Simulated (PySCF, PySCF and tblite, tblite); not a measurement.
# 2-fluorobenzoyl chloride (C7H4ClFO): a path driven as rotation about a bond, and NMR exchange

How fast is rotation about a bond in 2-fluorobenzoyl chloride (C7H4ClFO) (`O=C(Cl)c1ccccc1F`), and when do the exchanging lines merge?

Programs: PySCF 2.14.0 with density-fitted response routines of our own, and tblite 0.8.0. All values are computed, except where a source is named. Atoms count from 0 throughout.

## Step 1: The starting structure

14 atoms, charge 0, multiplicity 1; geometry from: force field or distance geometry start.

Bonds of the start (Å): C1–C3 1.49, C1–Cl2 1.74, C3–C4 1.42, C3–C8 1.38, C4–C5 1.40, C4–H10 1.08, C5–C6 1.39, C5–H11 1.09, C6–C7 1.39, C6–H12 1.09, C7–C8 1.39, C7–H13 1.09, C8–F9 1.34, O0–C1 1.25.

## Step 2: GFN2-xTB relaxation, start minimum

What the job is given:

```
{"job": {"xc": "GFN2-xTB", "basis": "xTB", "kind": "relax"}, "charge": 0, "multiplicity": 1}
O      2.858600    -0.989700     0.719200
C      2.345100    -0.014500     0.134300
Cl     3.334700     1.262800    -0.523200
C      0.857600     0.005200     0.040300
C      0.134400    -1.072600     0.618900
C     -1.265800    -1.103600     0.546600
C     -1.953000    -0.066000    -0.078900
C     -1.243100     0.998800    -0.631500
C      0.150300     1.020800    -0.571300
F      0.753700     2.074000    -1.127200
H      0.653800    -1.892500     1.103300
H     -1.808300    -1.939600     0.990900
H     -3.045000    -0.090000    -0.115000
H     -1.773800     1.806300    -1.128600
```

Run with:

```
$ OMP_NUM_THREADS=1 python ens_run.py task.json out
```

The driver reads the study from task.json and runs its stages one after another.

Standard output:

```text
step      E/eV     max force
  0    -825.89344    3.796
  1    -825.96819    4.292
  2    -826.07013    0.810
  3    -826.09091    0.500
  4    -826.11284    0.333
  5    -826.11707    0.257
  6    -826.12460    0.172
  7    -826.12636    0.112
  8    -826.12738    0.084
  9    -826.12786    0.060
 10    -826.12810    0.039
 11    -826.12823    0.040
 12    -826.12836    0.037
 13    -826.12844    0.020
 14    -826.12847    0.013
 15    -826.12848    0.009
 16    -826.12849    0.009
 17    -826.12850    0.011
 18    -826.12851    0.008
 19    -826.12852    0.006
 20    -826.12852    0.006
 21    -826.12853    0.007
 22    -826.12853    0.005
 23    -826.12853    0.003
 24    -826.12853    0.002
 25    -826.06232    2.740
 26    -826.07083    3.287
 27    -826.12749    0.460
 28    -826.13082    0.194
 29    -826.13307    0.185
 30    -826.13392    0.091
 31    -826.13415    0.048
 32    -826.13431    0.054
 33    -826.13450    0.060
 34    -826.13460    0.036
 35    -826.13465    0.019
 36    -826.13468    0.023
 37    -826.13472    0.028
 38    -826.13477    0.024
 39    -826.13482    0.027
 40    -826.13487    0.028
 41    -826.13494    0.036
 42    -826.13505    0.046
 43    -826.13521    0.054
 44    -826.13545    0.060
 45    -826.13580    0.060
 46    -826.13622    0.063
 47    -826.13670    0.050
 48    -826.13721    0.073
 49    -826.13777    0.101
 50    -826.13839    0.098
 51    -826.13891    0.130
 52    -826.13909    0.146
 53    -826.13962    0.080
 54    -826.13995    0.048
 55    -826.14043    0.030
 56    -826.14069    0.031
 57    -826.14087    0.027
 58    -826.14100    0.028
 59    -826.14114    0.031
 60    -826.14126    0.034
 61    -826.14136    0.022
 62    -826.14142    0.016
 63    -826.14147    0.016
 64    -826.14150    0.017
 65    -826.14153    0.015
 66    -826.14156    0.018
 67    -826.14161    0.020
 68    -826.14167    0.018
 69    -826.14171    0.017
 70    -826.14174    0.013
 71    -826.14177    0.011
 72    -826.14179    0.012
 73    -826.14181    0.013
 74    -826.14184    0.016
 75    -826.14187    0.015
 76    -826.14191    0.012
 77    -826.14194    0.012
 78    -826.14195    0.014
 79    -826.14196    0.013
 80    -826.14197    0.008
 81    -826.14198    0.005
 82    -826.14198    0.004
 83    -826.14199    0.004
 84    -826.14199    0.002
```

Relaxing gained 0.249 eV and moved the atoms by 0.27 Å on average (rms).

## Step 3: Relaxed scan, rotation

What the job is given:

```
{"job": {"xc": "GFN2-xTB", "basis": "xTB", "coordinate": [["t", [4, 3, 1, 0], 0.25], ["t", [4, 3, 1, 2], 0.25], ["t", [8, 3, 1, 0], 0.25], ["t", [8, 3, 1, 2], 0.25]], "kind": "drive"}, "charge": 0, "multiplicity": 1}
O      2.889779    -0.602296     1.135365
C      2.308847    -0.014212     0.279608
Cl     3.213068     0.849765    -0.962625
C      0.849275     0.019234     0.097224
C      0.135687    -1.106320     0.521571
C     -1.234712    -1.177555     0.375231
C     -1.928242    -0.113678    -0.182474
C     -1.249410     1.022571    -0.583711
C      0.126714     1.081979    -0.446293
F      0.739390     2.215525    -0.810867
H      0.690074    -1.923125     0.957541
H     -1.764436    -2.059856     0.698540
H     -2.999930    -0.163948    -0.297861
H     -1.768133     1.870759    -1.001933
```

Standard output:

```text
point  coordinate     E/eV
  0     73.400     -826.13456
  1     88.500     -826.12804
  2    103.500     -826.13316
  3    118.500     -826.14127
  4    133.400     -826.13524
  5    148.200     -826.11319
  6    163.200     -826.08692
  7    178.400     -826.07287
  8    193.700     -826.08132
  9    208.800     -826.10875
 10    223.700     -826.14093
 11    238.600     -826.15995
```

The highest point is number 7, 1.4 kcal/mol above the first.

## Step 4: Nudged elastic band, leg 1

The job, as its differences from that of step 3:

```diff
@@ -1,2 +1,2 @@
-{"job": {"xc": "GFN2-xTB", "basis": "xTB", "coordinate": [["t", [4, 3, 1, 0], 0.25], ["t", [4, 3, 1, 2], 0.25], ["t", [8, 3, 1, 0], 0.25], ["t", [8, 3, 1, 2], 0.25]], "kind": "drive"}, "charge": 0, "multiplicity": 1}
+{"job": {"xc": "GFN2-xTB", "basis": "xTB", "kind": "neb"}, "charge": 0, "multiplicity": 1}
 O      2.889779    -0.602296     1.135365
```

Standard output:

```text
image   E - E0 / eV
  0       0.0000
  1       0.0094
  2       0.0168
  3       0.0144
  4       0.0122
  5       0.0049
  6      -0.0000
```

The highest point is number 2, 0.4 kcal/mol above the first.

## Step 5: Saddle search, leg 1

What the job is given:

```
{"job": {"xc": "GFN2-xTB", "basis": "xTB", "kind": "saddle"}, "charge": 0, "multiplicity": 1}
O      2.897731    -0.926076     0.817495
C      2.315860    -0.059771     0.241712
Cl     3.239309     1.191038    -0.583528
C      0.853075     0.035969     0.114211
C      0.127662    -1.063775     0.594056
C     -1.241568    -1.142081     0.454400
C     -1.933801    -0.106568    -0.157425
C     -1.249712     1.007144    -0.606350
C      0.126973     1.076358    -0.470800
F      0.717705     2.186908    -0.925918
H      0.682319    -1.859606     1.067283
H     -1.769506    -2.013588     0.808433
H     -3.004166    -0.161631    -0.283794
H     -1.761881     1.835680    -1.069776
```

Standard output:

```text
step      E/eV     max force
  0    -826.12522   0.0480
  1    -826.12824   0.0524
  2    -826.12773   0.1726
  3    -826.12875   0.0314
  4    -826.12852   0.0559
  5    -826.12839   0.1039
  6    -826.12854   0.0264
  7    -826.12853   0.0255
  8    -826.12853   0.0049
  9    -826.12853   0.0000
lowest wavenumbers (cm-1): -29.3 116.8 181.1 230.2 281.4 339.1
```

Point group Cs; 1 imaginary mode, 29i cm⁻¹, carried by Cl2, O0, F9. Steps downhill from it reached both ends.

## Step 6: Nudged elastic band, leg 2

What the job is given:

```
{"job": {"xc": "GFN2-xTB", "basis": "xTB", "kind": "neb"}, "charge": 0, "multiplicity": 1}
O      2.973491    -1.080624     0.196435
C      2.322658    -0.086512     0.135220
Cl     3.104161     1.486593     0.281382
C      0.858029    -0.023480     0.010331
C      0.132012    -1.078001     0.573343
C     -1.246947    -1.099121     0.524270
C     -1.933747    -0.073096    -0.107716
C     -1.238060     0.966858    -0.697128
C      0.144543     0.988425    -0.633062
F      0.779764     1.992359    -1.251108
H      0.682031    -1.870311     1.057410
H     -1.788148    -1.916233     0.974690
H     -3.011896    -0.085958    -0.149738
H     -1.747826     1.766421    -1.211229
```

Standard output:

```text
image   E - E0 / eV
  0       0.0000
  1       0.0178
  2       0.0552
  3       0.0697
  4       0.0392
  5      -0.0040
  6      -0.0218
```

The highest point is number 3, 1.6 kcal/mol above the first.

## Step 7: Saddle search, leg 2

What the job is given:

```
{"job": {"xc": "GFN2-xTB", "basis": "xTB", "kind": "saddle"}, "charge": 0, "multiplicity": 1}
O      3.086971    -0.514095    -0.758003
C      2.329709    -0.020969     0.003563
Cl     2.921043     0.911334     1.394167
C      0.850456    -0.047685    -0.003907
C      0.132444    -0.993036     0.720848
C     -1.251116    -0.996719     0.679228
C     -1.932314    -0.055402    -0.075980
C     -1.233381     0.897727    -0.795342
C      0.147778     0.889197    -0.753941
F      0.830448     1.808564    -1.456778
H      0.663871    -1.723426     1.311054
H     -1.800498    -1.740482     1.235379
H     -3.010725    -0.060554    -0.112214
H     -1.734686     1.645545    -1.388073
```

Standard output:

```text
step      E/eV     max force
  0    -826.07231   0.0323
  1    -826.07269   0.2320
  2    -826.07289   0.0439
  3    -826.07298   0.0878
  4    -826.07302   0.0306
  5    -826.07303   0.0169
  6    -826.07303   0.0017
lowest wavenumbers (cm-1): -42.0 87.9 126.1 187.1 276.1 328.0
```

Point group C1; 1 imaginary mode, 42i cm⁻¹, carried by Cl2, O0, F9. Steps downhill from it reached both ends.

## Step 8: Shieldings, start: PBE0/pcSseg-1

What the job is given:

```
{"job": {"kind": "nmr", "xc": "PBE0", "basis": "pcSseg-1", "pop": false}, "charge": 0, "multiplicity": 1}
O      2.889779    -0.602296     1.135365
C      2.308847    -0.014212     0.279608
Cl     3.213068     0.849765    -0.962625
C      0.849275     0.019234     0.097224
C      0.135687    -1.106320     0.521571
C     -1.234712    -1.177555     0.375231
C     -1.928242    -0.113678    -0.182474
C     -1.249410     1.022571    -0.583711
C      0.126714     1.081979    -0.446293
F      0.739390     2.215525    -0.810867
H      0.690074    -1.923125     0.957541
H     -1.764436    -2.059856     0.698540
H     -2.999930    -0.163948    -0.297861
H     -1.768133     1.870759    -1.001933
```

Standard output:

```text
coarse grid: 13880 points
cycle   1  E = -903.4682180560  dE =  1.999e+00  |g| = 9.238e-01  |ddm| = 3.938e+00
cycle   2  E = -902.8548891093  dE =  6.133e-01  |g| = 2.017e+00  |ddm| = 2.641e+00
cycle   3  E = -903.6242230579  dE = -7.693e-01  |g| = 2.338e-01  |ddm| = 2.074e+00
cycle   4  E = -903.6345805876  dE = -1.036e-02  |g| = 9.791e-02  |ddm| = 3.466e-01
cycle   5  E = -903.6361736487  dE = -1.593e-03  |g| = 2.900e-02  |ddm| = 1.090e-01
cycle   6  E = -903.6363684582  dE = -1.948e-04  |g| = 9.925e-03  |ddm| = 4.074e-02
cycle   7  E = -903.6363914525  dE = -2.299e-05  |g| = 2.999e-03  |ddm| = 1.082e-02
cycle   8  E = -903.6363933559  dE = -1.903e-06  |g| = 8.685e-04  |ddm| = 3.403e-03
final grid: 134504 points
cycle   9  E = -903.7107965665  dE = -2.376e-05  |g| = 1.244e-02  |ddm| = 4.372e-02
cycle  10  E = -903.7107172461  dE =  7.932e-05  |g| = 2.405e-02  |ddm| = 3.246e-02
cycle  11  E = -903.7108258201  dE = -1.086e-04  |g| = 2.537e-03  |ddm| = 2.244e-02
cycle  12  E = -903.7108271473  dE = -1.327e-06  |g| = 6.157e-04  |ddm| = 2.741e-03
cycle  13  E = -903.7108272112  dE = -6.381e-08  |g| = 1.878e-04  |ddm| = 7.913e-04
cycle  14  E = -903.7108272182  dE = -7.080e-09  |g| = 4.721e-05  |ddm| = 2.475e-04
cycle  15  E = -903.7108272186  dE = -4.056e-10  |g| = 2.566e-05  |ddm| = 7.522e-05
converged SCF energy = -903.7108272186

GIAO shielding tensors (ppm)
atom      isotropic    diamagn.    paramagn.     s11        s22        s33       span
  0 O     -257.881     396.425    -654.305   -675.605   -355.648    257.611    933.216
  1 C       10.849     243.702    -232.853    -92.921     53.646     71.821    164.741
  2 Cl     460.186    1145.166    -684.980     68.338    391.650    920.571    852.233
  3 C       58.156     265.593    -207.436     -4.086     29.240    149.316    153.402
  4 C       48.131     250.410    -202.279    -54.061     26.535    171.919    225.980
  5 C       57.834     253.940    -196.106    -48.402     42.123    179.779    228.181
  6 C       44.764     254.449    -209.685    -65.984     25.299    174.977    240.961
  7 C       63.230     256.624    -193.394    -24.464     47.195    166.958    191.422
  8 C       14.849     245.007    -230.158    -63.192     18.421     89.317    152.509
  9 F      277.326     474.397    -197.071    188.828    243.684    399.467    210.639
 10 H       23.664      31.579      -7.915     19.885     23.250     27.858      7.973
 11 H       24.211      30.270      -6.059     20.787     25.039     26.809      6.022
 12 H       23.828      29.845      -6.017     20.711     24.180     26.592      5.881
 13 H       24.209      29.829      -5.620     20.659     24.346     27.624      6.964
```

It took 28 s on 1 thread of Intel Xeon Platinum 8488C, shared host; peak memory 0.87 GiB.

Key values: HOMO -7.96 eV, LUMO -2.21 eV; dipole 4.32 D.

## Step 9: Shieldings, saddle of leg 2: PBE0/pcSseg-1

What the job is given:

```
{"job": {"kind": "nmr", "xc": "PBE0", "basis": "pcSseg-1", "pop": false}, "charge": 0, "multiplicity": 1}
O      3.092172    -0.579351    -0.704174
C      2.330188    -0.030833     0.013306
Cl     2.912495     0.958756     1.366898
C      0.850800    -0.044026    -0.014150
C      0.135933    -0.996573     0.704232
C     -1.247098    -0.999843     0.670922
C     -1.931697    -0.053674    -0.074659
C     -1.236796     0.902757    -0.793756
C      0.145281     0.897761    -0.755363
F      0.822488     1.827744    -1.449510
H      0.673060    -1.730987     1.283915
H     -1.791490    -1.744081     1.230729
H     -3.010333    -0.058214    -0.096994
H     -1.745004     1.650565    -1.381396
```

Standard output:

```text
coarse grid: 13880 points
cycle   1  E = -903.4632922858  dE =  1.992e+00  |g| = 9.211e-01  |ddm| = 3.941e+00
cycle   2  E = -902.8612115791  dE =  6.021e-01  |g| = 2.009e+00  |ddm| = 2.226e+00
cycle   3  E = -903.6195576325  dE = -7.583e-01  |g| = 2.348e-01  |ddm| = 1.690e+00
cycle   4  E = -903.6300533346  dE = -1.050e-02  |g| = 9.412e-02  |ddm| = 3.107e-01
cycle   5  E = -903.6315465856  dE = -1.493e-03  |g| = 3.021e-02  |ddm| = 9.610e-02
cycle   6  E = -903.6317710583  dE = -2.245e-04  |g| = 9.260e-03  |ddm| = 3.878e-02
cycle   7  E = -903.6317905641  dE = -1.951e-05  |g| = 2.785e-03  |ddm| = 9.390e-03
cycle   8  E = -903.6317923458  dE = -1.782e-06  |g| = 7.195e-04  |ddm| = 3.211e-03
final grid: 134504 points
cycle   9  E = -903.7061262281  dE = -2.189e-05  |g| = 1.271e-02  |ddm| = 4.047e-02
cycle  10  E = -903.7060439031  dE =  8.233e-05  |g| = 2.468e-02  |ddm| = 2.957e-02
cycle  11  E = -903.7061561187  dE = -1.122e-04  |g| = 2.643e-03  |ddm| = 2.009e-02
cycle  12  E = -903.7061575960  dE = -1.477e-06  |g| = 5.931e-04  |ddm| = 2.648e-03
cycle  13  E = -903.7061576532  dE = -5.723e-08  |g| = 1.928e-04  |ddm| = 7.627e-04
cycle  14  E = -903.7061576608  dE = -7.550e-09  |g| = 4.642e-05  |ddm| = 2.321e-04
cycle  15  E = -903.7061576612  dE = -3.840e-10  |g| = 2.605e-05  |ddm| = 6.838e-05
converged SCF energy = -903.7061576612

GIAO shielding tensors (ppm)
atom      isotropic    diamagn.    paramagn.     s11        s22        s33       span
  0 O     -297.371     393.678    -691.049   -735.195   -407.702    250.784    985.979
  1 C        7.808     246.075    -238.267   -103.439     61.843     65.020    168.459
  2 Cl     398.552    1145.077    -746.525    -10.915    318.837    887.734    898.649
  3 C       52.045     267.094    -215.049    -12.658     23.072    145.722    158.380
  4 C       55.616     249.057    -193.441    -41.586     33.692    174.742    216.328
  5 C       57.955     253.444    -195.489    -48.967     40.644    182.188    231.155
  6 C       49.581     254.268    -204.687    -58.928     31.137    176.534    235.462
  7 C       64.202     256.996    -192.794    -22.027     45.312    169.320    191.348
  8 C       20.684     245.578    -224.895    -55.122     27.756     89.417    144.538
  9 F      288.188     474.491    -186.303    211.096    281.221    372.248    161.153
 10 H       24.176      30.669      -6.494     20.837     23.480     28.210      7.373
 11 H       24.214      30.035      -5.820     20.894     24.981     26.768      5.874
 12 H       23.963      29.826      -5.863     20.728     24.689     26.472      5.743
 13 H       24.202      29.849      -5.646     20.723     24.496     27.388      6.665
```

It took 27 s on 1 thread of Intel Xeon Platinum 8488C, shared host; peak memory 0.89 GiB.

Key values: HOMO -7.84 eV, LUMO -1.40 eV; dipole 4.05 D.

(Part 1 of 3 ends here.)
